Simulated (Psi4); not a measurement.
# C2H5NSi (SMILES C[SiH2]C#N): a chain of runs, part 2 of 2

Psi4 1.11. The steps go on from the part before.

### 3 Vibrational wavenumbers at PBE0-D4/def2-SVP (density fitting) (run 2)

Contents of c2h5nsi.xyz:

```xyz
9
C2H5NSi
C     -0.680244     0.937535    -0.499554
Si    -0.150510    -0.555214     0.490322
C      1.644053    -0.912186     0.129216
N      2.760490    -1.116596    -0.109391
H     -0.561396     0.751585    -1.577375
H     -0.077215     1.817208    -0.229494
H     -1.738388     1.167907    -0.301578
H     -0.906042    -1.784278     0.118609
H     -0.246089    -0.329144     1.959797
```

Contents of calc.py:

```python
import psi4

psi4.set_memory('1600 MB')
psi4.set_num_threads(1)
psi4.core.set_output_file('output.dat', False)

with open('c2h5nsi.xyz') as f:
    atoms = ''.join(f.readlines()[2:])
molecule = psi4.geometry('0 1\n' + atoms + '')

psi4.set_options({
    'basis': 'def2-SVP',
    't': 700.0,
    'rotational_symmetry_number': 1,
})

e_tot, wfn = psi4.frequency("pbe0-d4", molecule=molecule, return_wfn=True)
print('E =', round(e_tot, 9))
print('wavenumbers / cm^-1:', wfn.frequencies().np.round(1))
for k in ('ZPVE', 'ENTHALPY', 'GIBBS FREE ENERGY'):
    print(f'{k}: {psi4.variable(k):.8f} Eh')
```

The run is started by

```
$ python calc.py
```

output.dat:

```text
Psi4 1.11 release

gradient() will perform analytic gradient computation.

   => Loading Basis Set <=

    Name: DEF2-SVP
    Role: ORBITAL
    Keyword: BASIS

   => PBE0-D4(BJ,EEQ)ATM: Empirical Dispersion <=

        a1 =       0.400856
        a2 =       5.029288
       alp =      16.000000
        s6 =       1.000000
        s8 =       1.200655
        s9 =       1.000000
        ga =       3.000000
        gc =       2.000000
        wf =       6.000000

         ---------------------------------------------------------
                                   SCF
                              RKS Reference
                        1 Threads,   1525 MiB Core
         ---------------------------------------------------------

  ==> Geometry <==

    Molecular point group: c1
    Full point group: C1

    Geometry (in Bohr), charge = 0, multiplicity = 1:

       Center              X                  Y                   Z               Mass
    ------------   -----------------  -----------------  -----------------  -----------------
         C           -2.415107040613     2.549424274969    -1.149214785009    12.000000000000
         SI          -1.414054861270    -0.271462509082     0.721379753154    27.976926534650
         C            1.977177723610    -0.946041823539     0.038988310895    12.000000000000
[... 5 lines of this table left out ...]
         H           -1.594672994615     0.155747876100     3.498285051362     1.007825032230

  Running in c1 symmetry.

  Rotational constants: A =      0.47945  B =      0.11046  C =      0.09440 [cm^-1]
  Rotational constants: A =  14373.65313  B =   3311.47680  C =   2830.09199 [MHz]
  Nuclear repulsion =  137.290154533410373

  Charge       = 0
  Multiplicity = 1
  Electrons    = 38
  Nalpha       = 19
  Nbeta        = 19

  ==> Algorithm <==

  SCF Algorithm Type is DF.
  DIIS enabled.
  MOM disabled.
  Fractional occupation disabled.
  Guess Type is SAD.
  Energy threshold   = 1.00e-08
  Density threshold  = 1.00e-08
  Integral threshold = 1.00e-12

  ==> Primary Basis <==

  Basis Set: DEF2-SVP
    Blend: DEF2-SVP
    Number of shells: 41
    Number of basis functions: 85
    Number of Cartesian functions: 89
    Spherical Harmonics?: true
    Max angular momentum: 2

  ==> DFT Potential <==

   => LibXC <=

    Version 7.1.2

   => Composite Functional: PBE0-D4BJEEQATM <=

    PBE0-d4bjeeqatm Hyb-GGA Exchange-Correlation Functional

    Deriv               =              1
    GGA                 =           TRUE
    Meta                =          FALSE

    Exchange Hybrid     =           TRUE
    MP2 Hybrid          =          FALSE

   => Exchange Functionals <=

    0.7500   Perdew, Burke & Ernzerhof

   => Exact (HF) Exchange <=

    0.2500               HF

   => Correlation Functionals <=

    1.0000   Perdew, Burke & Ernzerhof

   => LibXC Density Thresholds  <==

    XC_HYB_GGA_XC_PBEH:  1.00E-15

   => Molecular Quadrature <=

    Radial Scheme          =       TREUTLER
    Pruning Scheme         =           NONE
    Nuclear Scheme         =       TREUTLER

    Blocking Scheme        =         OCTREE
    BS radius alpha        =              1
    Pruning alpha          =              1
    Radial Points          =             75
    Spherical Points       =            302
    Total Points           =         194378
    Total Blocks           =           1499
    Max Points             =            256
    Max Functions          =             84
    Weights Tolerance      =       1.00E-15

   => Loading Basis Set <=

    Name: (DEF2-SVP AUX)
    Role: JKFIT
    Keyword: DF_BASIS_SCF

  ==> Integral Setup <==

  DFHelper Memory: AOs need 0.026 GiB; user supplied 0.742 GiB.
  SCF_SUBTYPE=INCORE selected. In-core MEM_DF algorithm will be used.
  Using in-core AOs.

  ==> MemDFJK: Density-Fitted J/K Matrices <==

    J tasked:                   Yes
    K tasked:                   Yes
    wK tasked:                   No
    Memory [MiB]:               759
    Algorithm:                 Core
    Schwarz Cutoff:           1E-12
    Mask sparsity (%):       2.0484
    Fitting Condition:        1E-10

   => Auxiliary Basis Set <=

  Basis Set: (DEF2-SVP AUX)
    Blend: DEF2-UNIVERSAL-JKFIT
    Number of shells: 143
    Number of basis functions: 445
    Number of Cartesian functions: 526
    Spherical Harmonics?: true
    Max angular momentum: 4

  Cached 100.0% of DFT collocation blocks in 0.376 [GiB].

  Minimum eigenvalue in the overlap matrix is 4.0137926567E-03.
  Reciprocal condition number of the overlap matrix is 7.5302796191E-04.
    Using symmetric orthogonalization.

  ==> Pre-Iterations <==

  SCF Guess: Superposition of Atomic Densities via on-the-fly atomic UHF (no occupation information).

   -------------------------
    Irrep   Nso     Nmo
   -------------------------
     A         85      85
   -------------------------
    Total      85      85
   -------------------------

  ==> Iterations <==

                           Total Energy        Delta E     RMS |[F,P]|

[... 8 lines left out ...]
   @DF-RKS iter   8:  -422.98752428099453   -1.10882e-07   9.27258e-07 DIIS
[... 62 lines left out ...]
 Dipole X            :          4.7340345           -6.1330288           -1.3989943
[... 181 lines left out ...]
   @DF-RKS iter   8:  -422.98752360761512   -1.10911e-07   9.27505e-07 DIIS
[... 41 lines left out ...]
 Dipole X            :          4.7339492           -6.1323625           -1.3984134
[... 150 lines left out ...]
   @DF-RKS iter   8:  -422.98752364580935   -1.10856e-07   9.27011e-07 DIIS
[... 41 lines left out ...]
 Dipole X            :          4.7341205           -6.1336951           -1.3995746
[... 150 lines left out ...]
   @DF-RKS iter   8:  -422.98752362181085   -1.10765e-07   9.26606e-07 DIIS
[... 41 lines left out ...]
 Dipole X            :          4.7339841           -6.1330288           -1.3990447
[... 150 lines left out ...]
   @DF-RKS iter   8:  -422.98752382143266   -1.11002e-07   9.27912e-07 DIIS
[... 41 lines left out ...]
 Dipole X            :          4.7340845           -6.1330288           -1.3989443
[... 150 lines left out ...]
   @DF-RKS iter   8:  -422.98752374146005   -1.10968e-07   9.27687e-07 DIIS
[... 41 lines left out ...]
 Dipole X            :          4.7340445           -6.1330288           -1.3989843
[... 150 lines left out ...]
   @DF-RKS iter   8:  -422.98752357268967   -1.10798e-07   9.26832e-07 DIIS
[... 41 lines left out ...]
 Dipole X            :          4.7340244           -6.1330288           -1.3990044
[... 134 lines left out ...]
   @DF-RKS iter   9:  -422.98752398925234   -3.46296e-09   1.37943e-07 DIIS
[... 41 lines left out ...]
 Dipole Y            :         -2.9028720            3.4498247            0.5469527
[... 150 lines left out ...]
   @DF-RKS iter   9:  -422.98752393730558   -3.44545e-09   1.37972e-07 DIIS
[... 41 lines left out ...]
 Dipole Y            :         -2.9032837            3.4498247            0.5465410
[... 150 lines left out ...]
   @DF-RKS iter   9:  -422.98752407206126   -3.45119e-09   1.37884e-07 DIIS
[... 41 lines left out ...]
 Dipole Y            :         -2.9059705            3.4513484            0.5453779
[... 134 lines left out ...]
   @DF-RKS iter  10:  -422.98752397097815   -7.90124e-11   2.94630e-08 DIIS
[... 41 lines left out ...]
 Dipole Z            :          0.5974095           -0.5281793            0.0692302
[... 150 lines left out ...]
   @DF-RKS iter  10:  -422.98752392387235   -7.87850e-11   2.94669e-08 DIIS
[... 41 lines left out ...]
 Dipole Z            :          0.5947409           -0.5266555            0.0680854
[... 150 lines left out ...]
   @DF-RKS iter  10:  -422.98752402383099   -7.78755e-11   2.94466e-08 DIIS
[... 41 lines left out ...]
 Dipole Z            :          0.6002882           -0.5297030            0.0705852
[... 134 lines left out ...]
   @DF-RKS iter  11:  -422.98752191411393   -3.24007e-12   3.80866e-09 DIIS
[... 83 lines left out ...]
    Weights Tolerance      =       1.00E-15
[... 108 lines left out ...]
   @DF-RKS iter  11:  -422.98752202564020   -3.80851e-12   3.81172e-09 DIIS
[... 83 lines left out ...]
    Weights Tolerance      =       1.00E-15
[... 216 lines left out ...]
   @DF-RKS iter   9:  -422.98752347738349   -3.45426e-09   1.38064e-07 DIIS
[... 41 lines left out ...]
 Dipole Y            :         -2.9018133            3.4498247            0.5480114
[... 134 lines left out ...]
   @DF-RKS iter  10:  -422.98752343036091   -7.91260e-11   2.94691e-08 DIIS
[... 41 lines left out ...]
 Dipole Z            :          0.5961825           -0.5281793            0.0680033
[... 134 lines left out ...]
   @DF-RKS iter  11:  -422.98752344763960   -4.03588e-12   3.81088e-09 DIIS
[... 83 lines left out ...]
    Weights Tolerance      =       1.00E-15
[... 92 lines left out ...]
  Energy and wave function converged.
[... 161 lines left out ...]
                           Total Energy        Delta E     RMS |[F,P]|
[... 20 lines left out ...]
    Final Occupation by Irrep:
[... 156 lines left out ...]
   @DF-RKS iter SAD:  -422.19839765353521   -4.22198e+02   0.00000e+00
[... 24 lines left out ...]
  @DF-RKS Final Energy:  -422.98752331516209
[... 167 lines left out ...]
   @DF-RKS iter SAD:  -422.19929138603896   -4.22199e+02   0.00000e+00
[... 24 lines left out ...]
  @DF-RKS Final Energy:  -422.98752325867599
[... 167 lines left out ...]
   @DF-RKS iter SAD:  -422.19827919087174   -4.22198e+02   0.00000e+00
[... 24 lines left out ...]
  @DF-RKS Final Energy:  -422.98752295633528
[... 167 lines left out ...]
   @DF-RKS iter SAD:  -422.19941003230946   -4.22199e+02   0.00000e+00
[... 45 lines left out ...]
  @DF-RKS Final Energy:  -422.98752289024628
[... 113 lines left out ...]
  projected mass-weighted Hessian: Symmetric? True   Hermitian? True   Lin Dep Dim?  6 (6)
[... 92 lines left out ...]
  Vibration                       22                  23                  24
  Freq [cm^-1]                2256.6525           2260.1001           2356.5936
  Irrep                           A                   A                   A
  Reduced mass [u]              1.0308              1.0521             12.5528
  Force const [mDyne/A]         3.0929              3.1665             41.0734
  Turning point v=0 [a0]        0.2275              0.2250              0.0638
  RMS dev v=0 [a0 u^1/2]        0.1633              0.1632              0.1598
  IR activ [km/mol]            66.0217             88.5533              9.8341
  Char temp [K]               3246.8205           3251.7808           3390.6135
  ----------------------------------------------------------------------------------
      1   C                0.00 -0.00  0.00   -0.00 -0.00 -0.00   -0.00  0.00 -0.00
      2   SI               0.01  0.02 -0.02   -0.01 -0.02 -0.03   -0.02  0.01  0.00
      3   C               -0.01  0.00  0.00   -0.00 -0.00 -0.00    0.75 -0.14 -0.16
[... 5 lines of this table left out ...]
      9   H               -0.04  0.12  0.70   -0.05  0.10  0.69   -0.02  0.02  0.09

  Vibration                       25                  26                  27
  Freq [cm^-1]                3065.0704           3173.8438           3179.3761
  Irrep                           A                   A                   A
  Reduced mass [u]              1.0354              1.1029              1.1036
  Force const [mDyne/A]         5.7310              6.5460              6.5729
  Turning point v=0 [a0]        0.1948              0.1855              0.1852
  RMS dev v=0 [a0 u^1/2]        0.1401              0.1377              0.1376
  IR activ [km/mol]             0.3684              0.1757              0.0120
  Char temp [K]               4409.9539           4566.4546           4574.4144
  ----------------------------------------------------------------------------------
      1   C               -0.02  0.04 -0.03   -0.08 -0.01  0.04   -0.03 -0.06 -0.07
      2   SI               0.00 -0.00  0.00   -0.00 -0.00  0.00   -0.00 -0.00 -0.00
      3   C                0.00  0.00 -0.00    0.00 -0.00  0.00    0.00  0.00  0.00
[... 5 lines of this table left out ...]
      9   H               -0.00  0.00  0.00    0.00  0.00 -0.00    0.00 -0.00  0.00

  ==> Thermochemistry Components <==

  Entropy, S
    Electronic S                             0.000 [cal/(mol K)]        0.000 [J/(mol K)]       0.00000000 [mEh/K] (multiplicity = 1)
    Translational S                         42.938 [cal/(mol K)]      179.653 [J/(mol K)]       0.06842608 [mEh/K] (mol. weight = 71.0191 [u], P = 101325.00 [Pa])
    Rotational S                            27.826 [cal/(mol K)]      116.423 [J/(mol K)]       0.04434327 [mEh/K] (symmetry no. = 1)
    Vibrational S                           27.209 [cal/(mol K)]      113.843 [J/(mol K)]       0.04336053 [mEh/K]
  Total S                                   97.973 [cal/(mol K)]      409.919 [J/(mol K)]       0.15612988 [mEh/K]
  Correction S                               0.000 [cal/(mol K)]        0.000 [J/(mol K)]       0.00000000 [mEh/K]

  Constant volume heat capacity, Cv
    Electronic Cv                            0.000 [cal/(mol K)]        0.000 [J/(mol K)]       0.00000000 [mEh/K]
    Translational Cv                         2.981 [cal/(mol K)]       12.472 [J/(mol K)]       0.00475022 [mEh/K]
    Rotational Cv                            2.981 [cal/(mol K)]       12.472 [J/(mol K)]       0.00475022 [mEh/K]
    Vibrational Cv                          25.629 [cal/(mol K)]      107.233 [J/(mol K)]       0.04084297 [mEh/K]
  Total Cv                                  31.591 [cal/(mol K)]      132.177 [J/(mol K)]       0.05034340 [mEh/K]
  Correction Cv                              0.000 [cal/(mol K)]        0.000 [J/(mol K)]       0.00000000 [mEh/K]

  Constant pressure heat capacity, Cp
    Electronic Cp                            0.000 [cal/(mol K)]        0.000 [J/(mol K)]       0.00000000 [mEh/K]
    Translational Cp                         4.968 [cal/(mol K)]       20.786 [J/(mol K)]       0.00791703 [mEh/K]
    Rotational Cp                            2.981 [cal/(mol K)]       12.472 [J/(mol K)]       0.00475022 [mEh/K]
    Vibrational Cp                          25.629 [cal/(mol K)]      107.233 [J/(mol K)]       0.04084297 [mEh/K]
  Total Cp                                  33.578 [cal/(mol K)]      140.491 [J/(mol K)]       0.05351021 [mEh/K]
  Correction Cp                              0.000 [cal/(mol K)]        0.000 [J/(mol K)]       0.00000000 [mEh/K]

  ==> Thermochemistry Energy Analysis <==

  Raw electronic energy, E_e
  Total E_e, Electronic energy at well bottom                                          -422.98752428 [Eh]

  Zero-point vibrational energy, ZPVE = Sum_i omega_i / 2,  E_0 = E_e + ZPVE
    Vibrational ZPVE                        39.066 [kcal/mol]      163.451 [kJ/mol]       0.06225536 [Eh]       13663.473 [cm^-1]
  Correction ZPVE to E_e                    39.066 [kcal/mol]      163.451 [kJ/mol]       0.06225536 [Eh]       13663.473 [cm^-1]
  Total E_0, Enthalpy at 0 [K]                                                         -422.92526892 [Eh]
  *** Absolute enthalpy, not an enthalpy of formation ***

  Thermal (internal) energy, E (includes ZPVE and finite-temperature corrections)
    Electronic contrib to E beyond E_e       0.000 [kcal/mol]        0.000 [kJ/mol]       0.00000000 [Eh]
    Translational contrib to E               2.087 [kcal/mol]        8.730 [kJ/mol]       0.00332515 [Eh]
    Rotational contrib to E                  2.087 [kcal/mol]        8.730 [kJ/mol]       0.00332515 [Eh]
    Vibrational contrib to E                49.144 [kcal/mol]      205.618 [kJ/mol]       0.07831585 [Eh]
  Correction E                              53.317 [kcal/mol]      223.079 [kJ/mol]       0.08496615 [Eh]
  Total E, Thermal (internal) energy at  700.00 [K]                                    -422.90255813 [Eh]

  Enthalpy, H_trans = E_trans + k_B * T = E_trans + P * V
    Electronic contrib to H beyond E_e       0.000 [kcal/mol]        0.000 [kJ/mol]       0.00000000 [Eh]
    Translational contrib to H               3.478 [kcal/mol]       14.550 [kJ/mol]       0.00554192 [Eh]
    Rotational contrib to H                  2.087 [kcal/mol]        8.730 [kJ/mol]       0.00332515 [Eh]
    Vibrational contrib to H                49.144 [kcal/mol]      205.618 [kJ/mol]       0.07831585 [Eh]
  Correction H                              54.708 [kcal/mol]      228.899 [kJ/mol]       0.08718292 [Eh]
  Total H, Enthalpy at  700.00 [K]                                                     -422.90034136 [Eh]
  *** Absolute enthalpy, not an enthalpy of formation ***

  Gibbs free energy, G = H - T * S
    Electronic contrib to G beyond E_e       0.000 [kcal/mol]        0.000 [kJ/mol]       0.00000000 [Eh]
    Translational contrib to G             -26.579 [kcal/mol]     -111.207 [kJ/mol]      -0.04235634 [Eh]
    Rotational contrib to G                -17.392 [kcal/mol]      -72.766 [kJ/mol]      -0.02771514 [Eh]
    Vibrational contrib to G                30.098 [kcal/mol]      125.928 [kJ/mol]       0.04796348 [Eh]
  Correction G                             -13.873 [kcal/mol]      -58.045 [kJ/mol]      -0.02210800 [Eh]
  Total G, Gibbs energy at  700.00 [K]                                                 -423.00963228 [Eh]
  *** Absolute Gibbs energy, not a free energy of formation ***

[set-up sections that repeat, and orbital energies of the middle runs, are left out above]
```

The script printed:

```text
Warning: used thermodynamics relations inappropriate for low-frequency modes: ['141.0605' '161.2567' '270.6935' '358.7955' '490.0649' '584.3212']
E = -422.987524285
wavenumbers / cm^-1: [ 141.1  161.3  270.7  358.8  490.1  584.3  706.2  709.7  762.1  883.8
  900.7  942.6 1269.  1426.  1429.  2256.7 2260.1 2356.6 3065.1 3173.8
 3179.4]
ZPVE: 0.06225536 Eh
ENTHALPY: -422.90034136 Eh
GIBBS FREE ENERGY: -423.00963228 Eh
```

It took 12 min on 1 thread of AMD EPYC, shared host; peak memory 0.67 GiB.

### 4 Summary of results

This closing draws on all 2 parts.

| quantity | value |
| --- | --- |
| run 1, PBE0-D4/def2-SVP: total energy at the end | -422.98752 Eh |
| run 1, PBE0-D4/def2-SVP: dipole moment | 3.82 D |
| run 1, PBE0-D4/def2-SVP: HOMO energy | -9.45 eV |
| run 1, PBE0-D4/def2-SVP: LUMO energy | -0.29 eV |
| run 1, PBE0-D4/def2-SVP: HOMO–LUMO gap | 9.16 eV |
| run 1, PBE0-D4/def2-SVP: dispersion energy | -12.74 kJ/mol |
| run 2, PBE0-D4/def2-SVP: lowest harmonic wavenumber | 141 cm⁻¹ |
| run 2, PBE0-D4/def2-SVP: highest harmonic wavenumber | 3179 cm⁻¹ |
| run 2, PBE0-D4/def2-SVP: zero-point energy | 163.5 kJ/mol |
| run 2, PBE0-D4/def2-SVP: ideal-gas entropy at 700 K (symmetry number 1 as used) | 98.0 cal/(mol K) |

The optimisation (run 1, PBE0-D4/def2-SVP) took 3 steps and changed the energy by -0.011 eV. All 21 modes (run 2, PBE0-D4/def2-SVP) are real, so the shape is a minimum at this level.
